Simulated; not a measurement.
# H4InN2: atomisation energy, by script

How much energy holds H4InN2 together? The task is an atomisation energy, for H4InN2. SMILES: [NH2][In][NH2].

All numbers are computed with an electronic-structure code, driven from Python. Level of theory: B3LYP/def2-SVPD.

### Step 1. Starting point

Bond lengths: N1–In2 2.185 Å, In2–N3 2.185 Å, N1–H4 1.017 Å, N1–H5 1.018 Å, N3–H6 1.017 Å, N3–H7 1.017 Å. Angles: N1–In2–N3 105.4°, In2–N1–H4 115.9°, In2–N1–H5 106.6°, H4–N1–H5 105.6°, In2–N3–H6 115.8°, In2–N3–H7 106.7°, H6–N3–H7 105.5°.

Input file h4inn2.xyz:

```xyz
7

N    -1.58907    0.54523   -0.46222
In   -0.36041   -0.43798    1.05355
N     1.66677   -0.45380    0.23878
H    -2.59482    0.48050   -0.32885
H    -1.39952    0.07127   -1.34268
H     2.40417   -0.70445    0.89274
H     1.87289    0.49924   -0.05133
```

### Step 2. Script

tae.py

```python
'''Energy to split H4InN2 into its atoms.'''

from collections import Counter

import dft as az


def energy(molecule, charge=0, unpaired=0):
    calc = molecule.calculation().basis(gaussian='def2-SVPD').functional('b3lyp')
    if charge:
        calc = calc.charge(charge)
    if unpaired:
        calc = calc.spin('collinear', total=unpaired)
    return calc.run(threads=1, backend='cpu').report['free_energy_ev']

system = az.Crystal.molecule_from_extxyz('h4inn2.xyz')

# Hund ground states
unpaired = {'N': 3, 'In': 1, 'H': 1}
counts = Counter(site.symbol for site in system.cartesian_sites)
atom_energy = {s: energy(az.Crystal.molecule().atom(s, (0, 0, 0)), 0, unpaired[s]) for s in counts}
whole = energy(system, 0, 1)
for s, e in atom_energy.items():
    print(f'{s:2s} x{counts[s]}  {e:14.5f} eV')
print(f'H4InN2: {whole:.5f} eV')
split = sum(counts[s] * e for s, e in atom_energy.items()) - whole
print(f'atomisation energy (no zero-point term): {96.485332 * split:.1f} kJ/mol, {split / sum(counts.values()):.3f} eV an atom')
```

### Step 3. The calls as engine input

The engine receives this input (first run):

```yaml
crystal:
  periodic: [false, false, false]
  atoms:
    - { symbol: "N", position_ang: [0.0, 0.0, 0.0] }
basis:
  gaussian:
    orbitals: def2-SVPD
hamiltonian:
  xc: b3lyp
magnetization:
  spin_polarized: true
  initial_magnetization: 3.0
```

### Step 4. Launch

Started as:

```sh
$ python tae.py
```

The program printed:

```text
N  x2     -1484.07864 eV
In x1     -5175.11224 eV
H  x4       -13.63995 eV
H4InN2: -8218.45889 eV
atomisation energy (no zero-point term): 1990.5 kJ/mol, 2.947 eV an atom
```

It took 7.1 s on 1 thread of Arm Neoverse V2, shared host; peak memory 0.3 GiB.

### Step 5. What changed from run to run

The engine's inputs for the other runs:

Run 2, against run 1:

```diff
@@ -4 +4 @@
-    - { symbol: "N", position_ang: [0.0, 0.0, 0.0] }
+    - { symbol: In, position_ang: [0.0, 0.0, 0.0] }
@@ -12 +12 @@
-  initial_magnetization: 3.0
+  initial_magnetization: 1.0
```

Run 3, against run 1:

```diff
@@ -4 +4 @@
-    - { symbol: "N", position_ang: [0.0, 0.0, 0.0] }
+    - { symbol: H, position_ang: [0.0, 0.0, 0.0] }
@@ -12 +12 @@
-  initial_magnetization: 3.0
+  initial_magnetization: 1.0
```

Run 4, against run 1:

```diff
@@ -4 +4,7 @@
-    - { symbol: "N", position_ang: [0.0, 0.0, 0.0] }
+    - { symbol: "N", position_ang: [-1.58907, 0.54523, -0.46222] }
+    - { symbol: In, position_ang: [-0.36041, -0.43798, 1.05355] }
+    - { symbol: "N", position_ang: [1.66677, -0.4538, 0.23878] }
+    - { symbol: H, position_ang: [-2.59482, 0.4805, -0.32885] }
+    - { symbol: H, position_ang: [-1.39952, 0.07127, -1.34268] }
+    - { symbol: H, position_ang: [2.40417, -0.70445, 0.89274] }
+    - { symbol: H, position_ang: [1.87289, 0.49924, -0.05133] }
@@ -12 +18 @@
-  initial_magnetization: 3.0
+  initial_magnetization: 1.0
```

### Step 6. The runs side by side

The 4 runs, in the order started:

```
run  system  unpaired or total moment  energy (eV)  <S²>  SCF cycles  CPU time (s)
  1       N                         3   -1484.0786  3.75          10          0.14
  2      In                         1   -5175.1122  0.75          26          0.95
  3       H                         1     -13.6399  0.75           7          0.05
  4  H4InN2                         1   -8218.4589  0.76          18           5.5
```

Totals carry meaning only in balanced differences at one level of theory.

### Step 7. Summary of results

| quantity | value |
| --- | --- |
| atomisation energy, no zero point | 1990.5 kJ/mol |
| runs compared | 4 |

**Reading.** Zero-point motion and spin-orbit terms of the atoms are left out, and both would lower it. 1990.5 kJ/mol from the electronic energies, without the zero-point term. What to keep in mind:
- The geometry is a force-field or estimated start, not a minimum of this method, and the basis set is short of its limit. All parts are taken at fixed geometry, without zero-point energy.
- def2 sets replace the cores of elements past krypton by effective core potentials.
- The species is open-shell (spin multiplicity 2).
- b3lyp holds the VWN-RPA fit, as in Gaussian; the form of ORCA and Turbomole is b3lyp5.
- The spin-orbit lowering of heavy atoms is left out.
